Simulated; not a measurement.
# Ti2W3: a closer look at a trial structure

The task, for Ti2W3: compute bands, density of states and charges, tighten the relaxation and test it by its phonons.

Program: an electronic-structure code. Level of theory: DFT PBE, scalar-relativistic, plane waves, PAW. These are calculated values, not measurements.

2 further runs of the same task are left out: 1 that didn't finish, 1 set aside as unsound or not needed.

### 1 The system as given

It takes space group Fmmm (No. 69, orthorhombic). Conventional cell: a = 3.173 Å, b = 4.549 Å, c = 22.800 Å, α = 90.00°, β = 90.00°, γ = 90.00°. Ti (site symmetry mm2) is surrounded by 2 W at 2.74 Å and 6 Ti at 2.77 to 2.95 Å. W (site symmetry mmm) has 8 W at 2.73 to 2.77 Å as nearest neighbours. Around W (site symmetry mm2) lie 6 W at 2.73 to 2.77 Å and 2 Ti at 2.74 Å.

Structure file:

```cif
data_structure
_symmetry_space_group_name_H-M 'Fmmm'
_symmetry_Int_Tables_number 69
_cell_length_a 3.1725
_cell_length_b 4.5486
_cell_length_c 22.7996
_cell_angle_alpha 90.000
_cell_angle_beta 90.000
_cell_angle_gamma 90.000
_cell_volume 329.01
loop_
_atom_site_label
_atom_site_type_symbol
_atom_site_symmetry_multiplicity
_atom_site_Wyckoff_symbol
_atom_site_fract_x
_atom_site_fract_y
_atom_site_fract_z
_atom_site_occupancy
Ti1 Ti 8 i 0.00000 0.00000 0.19546 1
W1 W 4 a 0.00000 0.00000 0.00000 1
W2 W 8 i 0.50000 0.00000 0.09767 1
```

It is the end of an earlier relaxation with the same method, from a generated guess; it is a trial structure. At a tolerance of 0.05 Å it has space group Fmmm (No. 69); it has 16.45 Å³/atom, an uncorrected energy of +0.01 eV/atom over the elements.

### 2 Static run: bands, density of states and charges

input.yaml

```yaml
crystal:
  lattice:
    - [0.0, 2.2742909092, 11.3997820402]
    - [1.5862527022, 0.0, 11.3997820402]
    - [1.5862527022, 2.2742909092, 0.0]
  atoms:
    - { symbol: Ti, position: [0.1954580362, 0.1954580362, 0.8045419638] }
    - { symbol: Ti, position: [0.8045419638, 0.8045419638, 0.1954580362] }
    - { symbol: W, position: [0.0, 0.0, 0.0] }
    - { symbol: W, position: [0.5976668756, 0.5976668756, 0.4023331244] }
    - { symbol: W, position: [0.4023331244, 0.4023331244, 0.5976668756] }
basis:
  ecutwfc: 420
kpoints:
  mp_grid: { grid: [14, 14, 14] }
  band_path:
    path:
      - [[0.0, 0.0, 0.0], [0.5, 0.0, 0.5], [1.0, 0.5, 0.5], [0.5, 0.5, 0.0], [0.0, 0.0, 0.0], [0.0, 0.37645708, 0.37645708]]
      - [[1.0, 0.62354292, 0.62354292], [1.0, 0.5, 0.5]]
      - [[0.5, 0.0, 0.5], [0.5, 0.13322395, 0.63322395]]
      - [[0.5, 0.86677605, 0.36677605], [0.5, 0.5, 0.0]]
    npoints: 14
hamiltonian:
  xc: pbe
scf:
  occupations: { method: gaussian, width: 0.1 }
  n_extra_bands: 12
output:
  forces: true
  stress: true
  eigenvalues: true
  populations: true
  dos: { projected: true, de: 0.02, nscf_kmesh: { grid: [17, 17, 17] } }
  bader: true
  write_density: true
  write_potential: true
  elf: true
  volumetric_format: npy
```

Command:

```sh
$ dft run input.yaml --threads 4 --pin off --max-ram 8192MiB --backend cpu --events-out ev --progress --plain --runs-dir out
```

Output:

```text
Warning: RAYON_NUM_THREADS=4 ignored (pool sized by the plan → 4); use --threads N
basis.fft_grid_basis auto: the FFT boxes are laid along the combinations [[1, -1, 0], [0, 1, 0], [0, 0, 1]] of the cell's own vectors, 2.773, 11.510 and 2.773 Å long. The dense box has 20×80×20 points. Along the cell's own vectors, as sized, it would have 80×80×20, 4.00 times as many. basis.fft_grid_basis: typed keeps the cell's own vectors: state it where this run's energies or levels are differenced outside the engine with another run's, or held beside a run that keeps those vectors. Those combinations have planes normal to reciprocal vector 3, as the cell's own vectors have. Each planar average written beside output.write_density, output.write_potential has a row for each plane of the box: 20. The volumetric files lie along those combinations, not along the cell's own vectors: a cube or XSF file states them, and fields.json those of NumPy files.
scf.n_extra_bands = 12 over 33 filled bands (N_el = 66.0): the run solves 45 bands
Engine: dft, x86_64-unknown-linux-gnu
Pseudopotentials: kind: paw
Pseudopotential: Ti, paw, valence charge 12, recommended cutoff 420 eV (normal), Ti.paw
Pseudopotential: W, paw, valence charge 14, recommended cutoff 420 eV (normal), W.paw
Functional definition: PBE
  parameter kappa = 0.804
  parameter beta = 0.06672455060314922
  exchange = pbe_x(kappa = kappa, mu = beta*pi^2/3)
  correlation = pbe_c(beta = beta)
Crystal: 5 atoms, lattice volume = 82.252 Å³
Basis set: ecut = 420 eV, 1629 PW (Γ), FFT grids on a1−a2, a2, a3, exchange–correlation on 40×160×40 points (8 copies of the dense FFT grid, shifted against one another)
Bands: 45, of which v1, the nominal top of the filled ones, is band 33 counted from 1 (32 counted from 0)
Symmetry: 8 space group operations
Space group: Fmmm (ITA 69), of the structure as read, at distance tolerance 4.3e-5 Å
k-points: 428 of 2744
Non-local potential: Ti, projectors of the file, l = 0: 3, l = 1: 2, l = 2: 3, l = 3: 1
Non-local potential: W, projectors of the file, l = 0: 3, l = 1: 2, l = 2: 2, l = 3: 1
PAW form: soft (Blöchl's): semilocal exchange-correlation on the pseudo side does not see the compensation charge
PAW one-centre angular grid: Ti, 590 points (default); XC on 64 Gauss nodes
PAW one-centre angular grid: W, 590 points (default); XC on 64 Gauss nodes
Initial density: superposition of atomic densities (neutral atoms: chi_scale 0, normalization atom), corrected by the library's trained network
Initial wavefunctions: pseudopotential atomic-orbital guess
Functional: x = pbe(κ = 0.804, μ = 0.2195149727645171), c = pbe(β = 0.06672455060314922)
SCF iter   1: F=—  HF=-36153.834012 eV  |F-HF|=—  |Δ(HF+E_count)|=         —  Δρ=1.38e-2  dr2=2.19e0  ethr=1.77e-3  ⟨swp⟩=4.8  Hψ=69818  notcnv=0
preconditioner: auto → Kerker (q_TF=auto, 2.630 Å⁻¹)  [metal: Δε(μ)=0.001 eV  Ē_g=4.791 eV  σ=0.100 eV  W_gap=0.01  n_scr=24 (ndim 8)  ℏωp=20.9 eV  f_vac=0.000  D(μ)=6.32/eV (n_scr^D=70)]
SCF iter   2: F=—  HF=-36153.792052 eV  |F-HF|=—  |Δ(HF+E_count)|=   4.20e-2  Δρ=7.60e-3  dr2=7.57e-1  ethr=1.77e-3  ⟨swp⟩=1.0  Hψ=22684  notcnv=0  defer=6
SCF iter   3: F=—  HF=-36153.768651 eV  |F-HF|=—  |Δ(HF+E_count)|=   2.34e-2  Δρ=8.58e-4  dr2=4.88e-3  ethr=1.15e-3  ⟨swp⟩=1.3  Hψ=17514  notcnv=0  defer=59
SCF iter   4: F=—  HF=-36153.768159 eV  |F-HF|=—  |Δ(HF+E_count)|=   4.92e-4  Δρ=2.22e-4  dr2=8.89e-5  ethr=7.40e-6  ⟨swp⟩=1.1  Hψ=17399  notcnv=0  defer=78
SCF iter   5: F=—  HF=-36153.768153 eV  |F-HF|=—  |Δ(HF+E_count)|=   6.17e-6  Δρ=5.21e-5  dr2=3.04e-6  ethr=1.35e-7  ⟨swp⟩=2.0  Hψ=24661  notcnv=0  defer=892
SCF iter   6: F=—  HF=-36153.768152 eV  |F-HF|=—  |Δ(HF+E_count)|=   5.66e-7  Δρ=1.36e-5  dr2=1.14e-7  ethr=4.60e-9  ⟨swp⟩=2.0  Hψ=25479  notcnv=0  defer=896
SCF iter   7: F=-36153.768152 eV  HF=-36153.768152 eV  |F-HF|=3.06e-9  |Δ(HF+E_count)|=   2.20e-8  Δρ=2.82e-6  dr2=5.20e-9  ethr=1.52e-10  ⟨swp⟩=12.3  Hψ=114685  notcnv=0
SCF 1 converged in 7 iterations: F = -36153.768152 eV  dr2 = 5.20e-9
NSCF: frozen V_eff on 116 k-points
NSCF: frozen V_eff on 729 k-points
SCF converged after 7 iterations
Free energy (F): -36153.768152 eV
Harris-Foulkes:  -36153.768152 eV  (|F-HF|=3.06e-9)
Internal energy: -36153.738214 eV  (E = F + TS)
E sigma→0 (E₀):  -36153.753183 eV
Entropy (-TS):   -0.029938 eV (-5.988 meV/atom)
Fermi energy:    18.342210 eV
--- Per-component energies (eV) ---
  E_band       = -592.585767
  E_kinetic    = 1894.241114
  E_local      = -3760.378081  (includes V_loc(G=0)·N_el)
  E_nonlocal   = 17.990888
  E_hartree    = 1466.125494
  E_xc         = -995.525877
  E_vxc        = -960.030667  (∫ρ·V_xc dr)
  E_paw        = -27782.640562  (= ΣΔE_a)
  E_vpaw       = -716.659962  (= ΣTr[D̂ρ^β])
  E_aug_tail   = 0.000072  (compensation charges beyond the density's cutoff)
  E_ewald      = -6993.551261
  E_smearing   = -0.029938  (= −TS)
  E_closure    = 0.000000  (closes the sum)
  Σ components = -36153.768152   (vs F -36153.768152, Δ=0.00e0)
--- Forces (eV/Å), atoms counted from 1 ---
  atom   1  Ti    -0.00000000     0.00000000     0.00110334
  atom   2  Ti     0.00000000    -0.00000000    -0.00110334
  atom   3  W      0.00000000    -0.00000000    -0.00000000
  atom   4  W     -0.00000000     0.00000000    -0.00044803
  atom   5  W      0.00000000    -0.00000000     0.00044803
  max |Σ_I F_I| component: 5.42e-20 eV/Å
--- Stress (GPa, compression-positive) ---
        0.041670       0.000000       0.000000
        0.000000       0.012832      -0.000000
        0.000000      -0.000000       0.044288
  P = ⅓ Tr σ = 0.0329 GPa (0.329 kbar)
--- Band table (eV; the first three rows and the last of 428) ---
  k-point 0: bands = ["-55.4336", "-55.2043", "-55.1938", "-38.0606", "-38.0201", "-20.0756", "-19.5041", "-19.4143", "-19.1613", "-19.1328", "-19.1140", "-19.0324", "-18.9482", "-18.9482", "-14.4243", "-14.1734", "-14.0757", "-14.0177", "-13.9098", "-13.9086", "9.7562", "11.4389", "12.3493", "13.4899", "14.9044", "15.5512", "16.3910", "17.2074", "17.3817", "17.8744", "17.9407", "18.2346", "18.5284", "18.7136", "18.9953", "19.0083", "19.6318", "20.2906", "20.3540", "20.3545", "20.8429", "20.9597", "21.0383", "21.0621", "21.2246"]
  k-point 1: bands = ["-55.4302", "-55.2013", "-55.1914", "-38.0559", "-38.0164", "-20.0636", "-19.5436", "-19.3921", "-19.1857", "-19.1849", "-19.0875", "-19.0585", "-18.9702", "-18.9689", "-14.4185", "-14.1763", "-14.0874", "-14.0340", "-13.9251", "-13.9234", "9.9309", "11.5988", "12.5216", "13.6170", "15.0131", "15.5787", "16.3995", "17.1838", "17.3331", "17.5400", "18.0110", "18.1080", "18.5268", "18.6247", "18.8083", "19.0026", "19.8474", "20.2114", "20.2558", "20.4097", "20.7690", "20.9383", "21.0126", "21.0582", "21.3068"]
  k-point 2: bands = ["-55.4206", "-55.1931", "-55.1845", "-38.0428", "-38.0062", "-20.0307", "-19.6345", "-19.3667", "-19.2814", "-19.2479", "-19.1443", "-19.0903", "-19.0053", "-18.9973", "-14.4027", "-14.1944", "-14.1221", "-14.0945", "-13.9558", "-13.9486", "10.4276", "12.0304", "12.9877", "13.9726", "15.2974", "15.6285", "16.3916", "16.9304", "17.1095", "17.2678", "17.6747", "17.8177", "18.4735", "18.5628", "18.6721", "19.1181", "20.0755", "20.1362", "20.2998", "20.6543", "20.6966", "20.7743", "20.9996", "21.1113", "21.3787"]
  k-point 427: bands = ["-55.4336", "-55.2043", "-55.1938", "-38.0606", "-38.0201", "-20.0757", "-19.5037", "-19.4143", "-19.1613", "-19.1331", "-19.1140", "-19.0324", "-18.9482", "-18.9482", "-14.4240", "-14.1737", "-14.0757", "-14.0177", "-13.9098", "-13.9086", "9.7961", "11.2512", "12.4763", "13.6366", "14.8584", "15.5492", "16.4029", "17.1857", "17.2868", "17.4252", "17.9879", "18.3781", "18.5667", "18.7158", "18.9685", "19.2659", "19.4712", "20.3908", "20.5103", "20.6959", "20.9449", "20.9602", "21.0063", "21.1496", "21.2225"]
--- Löwdin populations: 5 sites ---
  site symbol       q [e]
     0     Ti     11.8173
     1     Ti     11.8173
     2      W     13.8581
     3      W     13.9313
     4      W     13.9313
  spilling = 0.009769 (of n_electrons = 66.000000)
--- Bader charges: 5 sites ---
  site symbol  charge [e]  shift [e]
     0     Ti      0.4735     0.0017
     1     Ti      0.4735     0.0017
     2      W      0.0144     0.0000
     3      W     -0.4807     0.0017
     4      W     -0.4807     0.0017
  estimated error of the sums over rays = 5.8e-4 e
```

Run time: 91 s. Hardware: 4 threads of Intel Xeon at 2.70GHz, shared host; peak memory 1.9 GiB.

Site by site:

```
atom  Löwdin electrons  Bader charge (e)  Bader volume (Å³)
 Ti1             11.82             +0.47               14.6
 Ti2             11.82             +0.47               14.6
  W3             13.86             +0.01               16.1
  W4             13.93             -0.48               18.5
  W5             13.93             -0.48               18.5
```

The Löwdin counts miss 0.64 of the 66 electrons, which the atomic orbitals do not span, so they are no charges.

From bands.tsv, the levels nearest the Fermi level at the path's corners, in eV from the Fermi level:

```
point  band 29  band 30  band 31  band 32  band 33  band 34  band 35  band 36
    Γ    -0.96    -0.47    -0.40    -0.11     0.19     0.37     0.65     0.67
    Y    -1.49    -1.11    -0.62     0.46     1.09     1.11     1.22     2.61
    T    -2.00    -0.90     0.07     0.09     1.41     1.56     1.60     1.80
    Z    -1.05    -0.92    -0.35     0.04     0.22     0.37     0.63     0.92
    Γ    -0.96    -0.47    -0.40    -0.11     0.19     0.37     0.65     0.67
   Σ0    -1.72    -1.25    -0.88    -0.62    -0.26    -0.25     2.38     2.50
   U0    -1.72    -1.25    -0.88    -0.62    -0.26    -0.25     2.38     2.50
    T    -2.00    -0.90     0.07     0.09     1.41     1.56     1.60     1.80
    Y    -1.49    -1.11    -0.62     0.46     1.09     1.11     1.22     2.61
   C0    -1.62    -1.26    -1.25    -0.80    -0.17     0.94     0.99     2.22
   A0    -1.62    -1.26    -1.25    -0.80    -0.17     0.94     0.99     2.22
    Z    -1.05    -0.92    -0.35     0.04     0.22     0.37     0.63     0.92
```

Counts of states by energy window (eV from the Fermi level), total and by projection:

```
from  to  total  Ti 4s  Ti 3d  W 6s  W 5d
  -8  -7   0.24   0.01   0.00  0.20  0.01
  -7  -6   0.53   0.05   0.01  0.37  0.06
  -6  -5   1.60   0.10   0.03  0.62  0.78
  -5  -4   2.99   0.24   0.09  0.49  2.08
  -4  -3   3.49   0.44   0.31  0.19  2.46
  -3  -2   4.95   0.32   0.71  0.10  3.70
  -2  -1   6.23   0.27   1.72  0.25  3.74
  -1   0   5.86   0.16   3.02  0.21  2.06
   0   1   3.92   0.08   2.23  0.09  1.14
   1   2   4.26   0.03   1.73  0.05  2.36
```

The solved bands begin to run out at 2.8 eV, so nothing above is shown.

A further 40 or so states lie below the table's range.

The maps below are laid out on this run's own conventional cell (a, b, c = 3.173, 4.549, 22.800 Å).

Density in a lattice plane of the grid's cell (edges 3.17 and 22.80 Å, at 0.000 of the third edge), which holds Ti and W.

Values in e/Å³, 12 rows by 6 columns:
```
0.27 0.46 3.43 5.05 3.43 0.46
2.80 0.99 0.28 0.26 0.28 0.99
0.18 0.17 0.17 0.18 0.17 0.17
0.26 0.28 0.99 2.80 0.99 0.28
5.05 3.43 0.46 0.27 0.46 3.43
0.26 0.51 4.23 3.55 4.23 0.51
5.05 3.43 0.46 0.27 0.46 3.43
0.26 0.28 0.99 2.80 0.99 0.28
0.18 0.17 0.17 0.18 0.17 0.17
2.80 0.99 0.28 0.26 0.28 0.99
0.27 0.46 3.43 5.05 3.43 0.46
3.55 4.23 0.51 0.26 0.51 4.23
```
Columns run along the first of these edges and rows up along the second, over one cell in 6 and 12 even steps from the bottom left corner. Atoms in the plane (fractional): Ti at (0.00, 0.20), Ti at (0.50, 0.70), Ti at (0.00, 0.80), Ti at (0.50, 0.30), W at (0.00, 0.00), W at (0.50, 0.50), W at (0.00, 0.60), W at (0.50, 0.10), W at (0.00, 0.40), W at (0.50, 0.90).

ELF in the same plane.

Ten even steps from '0' (0.00) to '9' (0.65):
```
455355
629092
224442
092629
222233
629092
442224
092629
355455
529092
355455
092629
442224
629092
233222
092629
224442
629092
455355
092529
```
Columns run along the first of these edges and rows up along the second, over one cell in 6 and 20 even steps from the bottom left corner. Atoms in the plane (fractional): Ti at (0.00, 0.20), Ti at (0.50, 0.70), Ti at (0.00, 0.80), Ti at (0.50, 0.30), W at (0.00, 0.00), W at (0.50, 0.50), W at (0.00, 0.60), W at (0.50, 0.10), W at (0.00, 0.40), W at (0.50, 0.90).

Both are smooth fields of the valence electrons: close to the nuclei they are not physical.

Outside the cores ELF peaks at 0.63 between the atoms, 1.8 Å from Ti.

### 3 Changed: ecutrho_ratio 4, mp_grid.shift [0.5, 0.5, 0.5], eigensolver.kind davidson

input.yaml

```yaml
crystal:
  lattice:
    - [0.0, 2.2742909092, 11.3997820402]
    - [1.5862527022, 0.0, 11.3997820402]
    - [1.5862527022, 2.2742909092, 0.0]
  atoms:
    - { symbol: Ti, position: [0.1954580362, 0.1954580362, 0.8045419638] }
    - { symbol: Ti, position: [0.8045419638, 0.8045419638, 0.1954580362] }
    - { symbol: W, position: [0.0, 0.0, 0.0] }
    - { symbol: W, position: [0.5976668756, 0.5976668756, 0.4023331244] }
    - { symbol: W, position: [0.4023331244, 0.4023331244, 0.5976668756] }
basis:
  ecutwfc: 420
  ecutrho_ratio: 4
kpoints:
  mp_grid: { grid: [14, 14, 14], shift: [0.5, 0.5, 0.5] }
hamiltonian:
  xc: pbe
scf:
  occupations: { method: gaussian, width: 0.1 }
  eigensolver: { kind: davidson }
output:
  forces: true
  eigenvalues: true
  stress: true
```

Command:

```sh
$ dft run input.yaml --threads 4 --pin off --max-ram 8192MiB --backend cpu --events-out ev --progress --plain --runs-dir out
```

Output, cut to the lines that bear on the results:

```text
Warning: crystal.symmetry: narrowed to the stabiliser of the k-point mesh — unitary ops 8 → 2; excluded 6 operations that carry a point of the 14×14×14 mesh (shift [0.5, 0.5, 0.5]) off the mesh (the run samples exactly the mesh kpoints.mp_grid names, as under crystal.symmetry.detect: [...]
Warning: RAYON_NUM_THREADS=4 ignored (pool sized by the plan → 4); use --threads N
[...]
[... 3 set-up lines as earlier in the session ...]
[...]
Entropy (-TS):   -0.029602 eV (-5.920 meV/atom)
Fermi energy:    18.340932 eV
[...]
--- Forces (eV/Å), atoms counted from 1 ---
  atom   1  Ti    -0.00000569    -0.00000300     0.01152360
  atom   2  Ti     0.00000569     0.00000300    -0.01152360
  atom   3  W      0.00000000     0.00000000     0.00000000
  atom   4  W      0.00001053     0.00000326    -0.00337672
  atom   5  W     -0.00001053    -0.00000326     0.00337672
[...]
--- Stress (GPa, compression-positive) ---
        0.046209      -0.025129      -0.000089
       -0.025129       0.086851       0.000070
       -0.000089       0.000070      -0.066432
  P = ⅓ Tr σ = 0.0222 GPa (0.222 kbar)
--- Band table (eV; the first three rows and the last of 1372) ---
[...]
```

Run time: 2.4 min. Hardware: 4 threads of Intel Xeon at 2.70GHz, shared host; peak memory 2.3 GiB.

```
    run     ending  energy change  pressure (GPa)  gap (eV)  force (eV/Å)  cycles     time
 step 2  converged              0             0.0      0.00          0.00       7     91 s
variant  converged  +1.1 meV/atom             0.0      0.00          0.01       8  2.4 min
```

Changing the k-point mesh and solver moves the energy by +1.1 meV/atom. The energy is not variational in the mesh, so the sign tells nothing. Of the settings changed, the mesh is the one that moves energies this far.

(Continued in part 2 of 3.)
